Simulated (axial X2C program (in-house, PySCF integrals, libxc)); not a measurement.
**RhBr: properties at the nuclei**

Wanted for RhBr: properties at the nuclei, at the two-component level.

Program: an in-house X2C program for linear molecules on PySCF integrals. Level of theory: two-component X2C with atomic mean-field terms, Rh dyall-cv3z, Br dyall-cv3z. These are calculated values, not measurements.

### Step 1. Set-up

Contents of task.json:

```json
{
 "zs": [
  45,
  35
 ],
 "q": 0,
 "bas": [
  "dyall-cv3z",
  "dyall-cv3z"
 ],
 "r0": 2.39,
 "levels": [
  "PBE0",
  "HF",
  "PBE50",
  "B3LYP",
  "TPSSh"
 ],
 "nst": 3
}
```

Keys: zs atomic numbers; q charge; bas basis sets; r0 starting distance in Å; levels methods (HF also brings MP2); nst determinants followed.

The run is started by

```
python soeom.py task.json out
```

Nuclei are Gaussian, cores are contracted, and the Gaunt term is on.

### Step 2. Expectation values, lowest determinant

R = 2.393 Å. State: Ω = 3 (unpaired: ω = 1/2, ω = 5/2).

Output of the PBE0 run:

```text
two-component X2C + atomic mean field  PBE0
basis functions 252  fitting functions 1247  grid points 5803
iter        total energy     max residual
   1      -7386.596900061     8.14e-01
   2      -7386.606576361     4.80e-04
   3      -7386.606577257     2.15e-04
   4      -7386.606577677     1.34e-04
   5      -7386.606577894     2.89e-05
   6      -7386.606577901     1.78e-05
   7      -7386.606577907     5.33e-06
converged
one-electron -10909.05337897  Coulomb 3409.88930068  exact exchange -57.15737079  xc functional -175.15692663  nuclear repulsion 348.28838579  atomic mean-field constant -3.41658798
```

The highest occupied spinor is 50% Br p, 43% Rh d, 4% Rh p.

```tsv
level	Eeff magnitude (GV/cm)	Ws magnitude Rh (kHz)	A∥/gI Rh (MHz)	qzz Rh (a.u.)	A∥/gI Br (MHz)	qzz Br (a.u.)	μ (D)
PBE0	1.93	0.289	573	-0.96	10.8	4.52	-4.90
HF	2.06	0.288	345	-1.53	-1.49	2.66	-6.59
PBE50	1.95	0.291	482	-1.18	8.43	3.84	-5.66
B3LYP	1.8	0.268	600	-0.87	12.2	4.73	-4.61
TPSSh	1.96	0.287	618	-0.89	10.4	4.72	-4.70
```

Eeff is the effective electric field on the electron dipole moment in this Ω state and Ws the scalar–pseudoscalar constant (defined with the proton number Z and per Ω); A∥ is the parallel hyperfine constant, which follows by multiplying with the nuclear g factor gI = μI/(I μN); qzz is the electric field gradient, eQq0 = 234.96 MHz × Q/barn × qzz; μ is positive if Br is the positive end. The operators were transformed with the bare-nucleus X2C matrices.

### Step 3. Expectation values, a higher determinant

R = 2.393 Å. State: Ω = 4 (unpaired: ω = 3/2, ω = 5/2), 0.21 eV above the lowest in the PBE0 search for states (made at or near this distance, with looser thresholds).

Output of the PBE0 run:

```text
two-component X2C + atomic mean field  PBE0
basis functions 252  fitting functions 1247  grid points 5803
iter        total energy     max residual
   1      -7386.589239397     8.14e-01
   2      -7386.598966836     4.78e-04
   3      -7386.598967842     2.39e-04
   4      -7386.598967962     1.46e-04
   5      -7386.598968292     3.98e-05
   6      -7386.598968296     3.00e-05
   7      -7386.598968317     5.46e-06
   8      -7386.598968317     3.74e-06
converged
one-electron -10908.31674225  Coulomb 3409.11514198  exact exchange -57.14526724  xc functional -175.12389862  nuclear repulsion 348.28838579  atomic mean-field constant -3.41658798
```

The highest occupied spinor is 56% Rh d, 22% Br p, 18% Rh s.

```tsv
level	Eeff magnitude (GV/cm)	Ws magnitude Rh (kHz)	A∥/gI Rh (MHz)	qzz Rh (a.u.)	A∥/gI Br (MHz)	qzz Br (a.u.)	μ (D)
PBE0	0.551	0.0401	363	-2.28	37.4	2.96	-4.58
HF	0.912	0.0786	284	-3.41	6.23	2.46	-6.50
PBE50	0.694	0.0565	345	-2.75	20.9	3.01	-5.51
B3LYP	0.485	0.0348	347	-2.06	44.9	2.97	-4.20
TPSSh	0.448	0.0262	375	-2.21	47.9	2.69	-4.19
```

### Step 4. Expectation values, a higher determinant

R = 2.393 Å. State: Ω = 1 (unpaired: ω = -1/2, ω = 3/2), 0.23 eV above the lowest in the PBE0 search for states (made at or near this distance, with looser thresholds).

Output of the PBE0 run:

```text
two-component X2C + atomic mean field  PBE0
basis functions 252  fitting functions 1247  grid points 5803
iter        total energy     max residual
   1      -7386.588290211     8.15e-01
   2      -7386.597958229     4.78e-04
   3      -7386.597958940     2.57e-04
   4      -7386.597959644     1.32e-04
   5      -7386.597959843     4.10e-05
   6      -7386.597959867     1.77e-05
   7      -7386.597959877     1.14e-05
   8      -7386.597959882     1.11e-05
   9      -7386.597959892     9.24e-06
converged
one-electron -10909.06010317  Coulomb 3409.89752207  exact exchange -57.15515932  xc functional -175.15201729  nuclear repulsion 348.28838579  atomic mean-field constant -3.41658798
```

The highest occupied spinor is 55% Br p, 39% Rh d, 4% Rh p.

```tsv
level	Eeff magnitude (GV/cm)	Ws magnitude Rh (kHz)	A∥/gI Rh (MHz)	qzz Rh (a.u.)	A∥/gI Br (MHz)	qzz Br (a.u.)	μ (D)
PBE0	1.92	0.808	402	-0.48	-18.4	4.35	-4.84
HF	1.73	0.69	952	-1.13	-8.57	2.58	-6.59
PBE50	1.86	0.788	676	-0.85	-25.5	3.76	-5.63
B3LYP	1.71	0.709	203	0.31	1.33	4.27	-4.43
TPSSh	2.02	0.828	256	-0.26	7.79	4.34	-4.54
```

### Step 5. Summary of results

```
                                  quantity                                value
                              lowest state   Ω = 3 (unpaired: ω = 1/2, ω = 5/2)
              Eeff magnitude (GV/cm), PBE0                                 1.93
               Ws magnitude Rh (kHz), PBE0                                0.289
                      A∥/gI Rh (MHz), PBE0                                  573
                       qzz Rh (a.u.), PBE0                                -0.96
                              higher state   Ω = 4 (unpaired: ω = 3/2, ω = 5/2)
Eeff magnitude (GV/cm), PBE0, higher state                                0.551
 Ws magnitude Rh (kHz), PBE0, higher state                               0.0401
        A∥/gI Rh (MHz), PBE0, higher state                                  363
         qzz Rh (a.u.), PBE0, higher state                                -2.28
                              higher state  Ω = 1 (unpaired: ω = -1/2, ω = 3/2)
Eeff magnitude (GV/cm), PBE0, higher state                                 1.92
 Ws magnitude Rh (kHz), PBE0, higher state                                0.808
        A∥/gI Rh (MHz), PBE0, higher state                                  402
         qzz Rh (a.u.), PBE0, higher state                                -0.48
```

In words: In the first state, the effective field runs from 1.8 to 2.06 GV/cm over the mean-field levels. The expectation values come from single determinants. Eeff is the effective electric field on the electron dipole moment in this Ω state and Ws the scalar–pseudoscalar constant (defined with the proton number Z and per Ω); A∥ is the parallel hyperfine constant, which follows by multiplying with the nuclear g factor gI = μI/(I μN); qzz is the electric field gradient, eQq0 = 234.96 MHz × Q/barn × qzz; μ is positive if Br is the positive end. The operators were transformed with the bare-nucleus X2C matrices.

Run times: 3 timed runs behind this (inputs of 2 atoms) needed 15 to 18 s of wall time each, on one thread of Arm Neoverse N1. The hosts were shared with other jobs.
